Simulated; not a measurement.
# BFH5NSi (built from SMILES NB(F)[SiH3]): search for a transition state

Aim: find the saddle point of a 1,2-elimination that is to form Si2–H4 and break B1–Si2, N3–H4, prove it by its vibrations, and relax downhill on both sides to see what it joins.

Computed with an electronic-structure code, Gaussian basis. Level: PBE0-D4, def2-SVP first, then def2-TZVP.

21 further runs of the same task are left out: 21 set aside as unsound or not needed.

**1. Starting geometry**

The guess: 9 atoms, charge 0, spin multiplicity 1.

Atoms are counted from 1 here; the program's logs count them from 0.

Bond lengths: B1–N3 1.380 Å, B1–F5 1.330 Å, Si2–H6 1.504 Å, Si2–H7 1.465 Å, Si2–H8 1.466 Å, N3–H9 1.007 Å. Angles: N3–B1–F5 125.0°, H6–Si2–H7 104.1°, H6–Si2–H8 101.3°, H7–Si2–H8 106.2°, B1–N3–H9 137.7°.

As a file:

```tsv
atom	x (Å)	y (Å)	z (Å)
B1	-1.12250	-0.16910	-0.52290
Si2	0.42640	0.84470	0.79060
N3	-0.24930	-1.18270	-0.85940
H4	0.78800	-0.74190	-0.16080
F5	-2.34680	-0.01920	-1.02060
H6	1.56340	-0.07780	1.13460
H7	1.05460	1.90430	-0.00190
H8	0.12850	1.43420	2.09930
H9	-0.24220	-1.99230	-1.45900
```

Distances that are to change: Si2–H4 1.88 Å, B1–Si2 2.27 Å, N3–H4 1.33 Å.

**2. Constrained relaxation of the guess**

File hold/in.yaml:

```yaml
crystal:
  periodic: [false, false, false]
  atoms:
    - {symbol: B, position_ang: [-1.122500, -0.169100, -0.522900]}
    - {symbol: Si, position_ang: [0.426400, 0.844700, 0.790600]}
    - {symbol: N, position_ang: [-0.249300, -1.182700, -0.859400]}
    - {symbol: H, position_ang: [0.788000, -0.741900, -0.160800]}
    - {symbol: F, position_ang: [-2.346800, -0.019200, -1.020600]}
    - {symbol: H, position_ang: [1.563400, -0.077800, 1.134600]}
    - {symbol: H, position_ang: [1.054600, 1.904300, -0.001900]}
    - {symbol: H, position_ang: [0.128500, 1.434200, 2.099300]}
    - {symbol: H, position_ang: [-0.242200, -1.992300, -1.459000]}
basis:
  gaussian: {orbitals: def2-SVP}
hamiltonian: {xc: pbe0, dispersion: d4}
relax: {f_tol: 0.08, max_steps: 120, escape_saddle: false, constraints: [{distance: [1, 3]}, {distance: [0, 1]}, {distance: [2, 3]}]}
```

No record of the launch command was kept for these runs.

The runs that follow: Saddle search in the small basis; Saddle search in triple zeta; Vibrations at the point found; Relaxing after a step of 0.30 Å one way along the mode; Relaxing after a step of 0.30 Å the other way along the mode.

Before running it: what results should come out? Wanted: imaginary mode; barrier from the start side; barrier from the end side; energy of the step; pairs that change; zero-point energy at the saddle.

As calculated:

```
                       quantity                                                                       value
                 imaginary mode                                                                   159i cm⁻¹
    barrier from the start side                                                                    4.116 eV
      barrier from the end side                                                                    0.025 eV
             energy of the step                                                                   +4.091 eV
              pairs that change  Si2–H4 shortened, H4–H6 formed, B1–Si2 broken, Si2–H6 broken, N3–H4 broken
zero-point energy at the saddle                                                                    1.364 eV
```

One imaginary mode, 159i cm⁻¹, makes this a first-order saddle. It joins the planned start and end. At PBE0-D4/def2-TZVP the electronic barrier is 4.116 eV, about 160 kT at 298 K, and the step runs 4.091 eV uphill. A step off the saddle overshot and began above it in energy, so the link to its end is likely but not proven.

Time and hardware: 97 of the runs behind this (inputs of 4 to 9 atoms) took 0.2 s to 3.3 min of wall time each (median 1.6 s), on 4 threads (processor not recorded). Of these: PBE0-D4/def2-TZVP relaxation (2 runs, 4 to 5 atoms), 1.6 to 4.2 s each; PBE0-D4/def2-SVP (9 atoms), 9 s; PBE0-D4/def2-TZVP (2 runs, 9 atoms), 24 to 31 s each; PBE0-D4/def2-TZVP vibrational analysis (5 runs, 4 to 9 atoms), 5.5 to 60 s each. The times give a sense of scale, and aren't a controlled comparison. The program was a development build.
